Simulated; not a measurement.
**TiO: the effect of Hubbard term**

The system is TiO.

```xyz
2
Lattice="3.0094 0.0000 0.0000 -1.5047 2.6062 0.0000 0.0000 0.0000 2.9371" Properties=species:S:1:pos:R:3 pbc="T T T"
Ti    0.0000    0.0000    0.0000
O     1.5047    0.8687    1.4685
```

The cell comes from a database or a generator and needn't be the stable form of this composition.

Alike in all runs:

| Quantity | Value |
| --- | --- |
| Program | unnamed code |
| Task | band structure |
| Functional | LDA |
| Potentials or basis | built-in PAW |
| Cutoff | 420 eV (not typed: the program's choice for these potentials) |
| k mesh | 10 × 10 × 9 |
| Occupations | fermi-dirac, width 0.05 eV |
| Spin | no spin polarisation |
| Path | [["G", "M", "K", "G", "A", "L", "H", "A"], ["L", "M"], ["K", "H"]] |
| Points for each segment of the path | 14 |
| Hubbard projectors | ortho-atomic (the default) |
| Double counting | fll (the default) |

Question: One run gave: pressure -5.7 GPa. Which Hubbard term did it use?
A. Ti d U = 4 eV
B. Ti d U = 5 eV
C. Ti d U = 3 eV
D. Ti d U = 1 eV
E. Ti d U = 8 eV

Answer: E.

```csv
Hubbard term,pressure (GPa)
none,-38.7
Ti d U = 1 eV,-37.6
Ti d U = 2 eV,-36.4
Ti d U = 3 eV,-35.0
Ti d U = 4 eV,-33.2
Ti d U = 5 eV,-29.7
Ti d U = 6 eV,-20.3
Ti d U = 8 eV,-5.7
```

Caveats: the PAW data sets come from PBE, with cores solved anew for the run's functional, which leaves a small shift of forces and pressure; the pressure on the cell as given is tens of GPa (some runs); U without spin polarisation on a metal has little footing (some runs).

Wall-clock times with 2 atoms in the input: LDA band structure, 3.2 s; LDA+U band structure (7 runs), 4.2 to 12 s each. They ran on 2 threads of Intel Xeon Platinum 8259CL (Skylake/Cascade Lake). Launch command: `dft run input.yaml --threads 2 --pin off --max-ram 5632MiB --backend cpu --events-out ev --progress --plain --runs-dir out`. The times give a sense of scale, and aren't a controlled comparison. The hosts were shared, so the times are rough. The program was a development build.
